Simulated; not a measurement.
# YbNi2: the cost of one run

Program: an electronic-structure code. Level of theory: DFT PBE+U (U_eff = 6 eV on Yb 4f), scalar-relativistic, plane waves, PAW. These are calculated values, not measurements.

### 1 The starting structure

Symmetry: Fd-3m, No. 227, cubic system. Conventional cell: a = 7.099 Å, b = 7.099 Å, c = 7.099 Å, α = 90.00°, β = 90.00°, γ = 90.00°. Yb (site symmetry -43m) has 12 Ni at 2.94 Å and 4 Yb at 3.07 Å as nearest neighbours. Ni (site symmetry -3m) is surrounded by 6 Ni at 2.51 Å.

Structure file:

```cif
data_structure
_symmetry_space_group_name_H-M 'P 1'
_symmetry_Int_Tables_number 1
_cell_length_a 5.0198
_cell_length_b 5.0198
_cell_length_c 5.0198
_cell_angle_alpha 60.000
_cell_angle_beta 60.000
_cell_angle_gamma 60.000
_cell_volume 89.44
loop_
_atom_site_label
_atom_site_type_symbol
_atom_site_fract_x
_atom_site_fract_y
_atom_site_fract_z
_atom_site_occupancy
Yb1 Yb 0.00000 0.00000 0.00000 1
Yb2 Yb 0.25000 0.25000 0.25000 1
Ni1 Ni 0.62500 0.62500 0.62500 1
Ni2 Ni 0.12500 0.62500 0.62500 1
Ni3 Ni 0.62500 0.62500 0.12500 1
Ni4 Ni 0.62500 0.12500 0.62500 1
```

Starting moments: Ni 0.80 μB.

### 2 Seeding the open shells on a coarse mesh

The input, input.yaml:

```yaml
crystal:
  lattice:
    - [0.0, 3.5495, 3.5495]
    - [3.5495, 0.0, 3.5495]
    - [3.5495, 3.5495, 0.0]
  atoms:
    - { symbol: Yb, position: [0.0, 0.0, 0.0] }
    - { symbol: Yb, position: [0.25, 0.25, 0.25] }
    - { symbol: Ni, position: [0.625, 0.625, 0.625], spin: 0.8 }
    - { symbol: Ni, position: [0.125, 0.625, 0.625], spin: 0.8 }
    - { symbol: Ni, position: [0.625, 0.625, 0.125], spin: 0.8 }
    - { symbol: Ni, position: [0.625, 0.125, 0.625], spin: 0.8 }
basis:
  ecutwfc: 420
  ecutrho_ratio: 4
kpoints:
  mp_grid: { grid: [4, 4, 4] }
hamiltonian:
  xc: pbe
  hubbard: { sites: [{ species: Yb, l: f, u_eff: 6.0 }] }
scf:
  occupations: { method: gaussian, width: 0.05 }
output:
  forces: true
  stress: true
  eigenvalues: true
  populations: true
  hubbard: { sites: [{ species: Yb, l: f }] }
magnetization:
  spin_polarized: true
```

Started as:

```
$ dft run input.yaml --threads 8 --pin off --max-ram 22528MiB --backend cpu --events-out ev --progress --plain --runs-dir out
```

Q: Estimate wall time and peak memory on 8 threads of Arm Neoverse V2, shared host.

About 6.4 s, with a peak of 0.64 GiB.
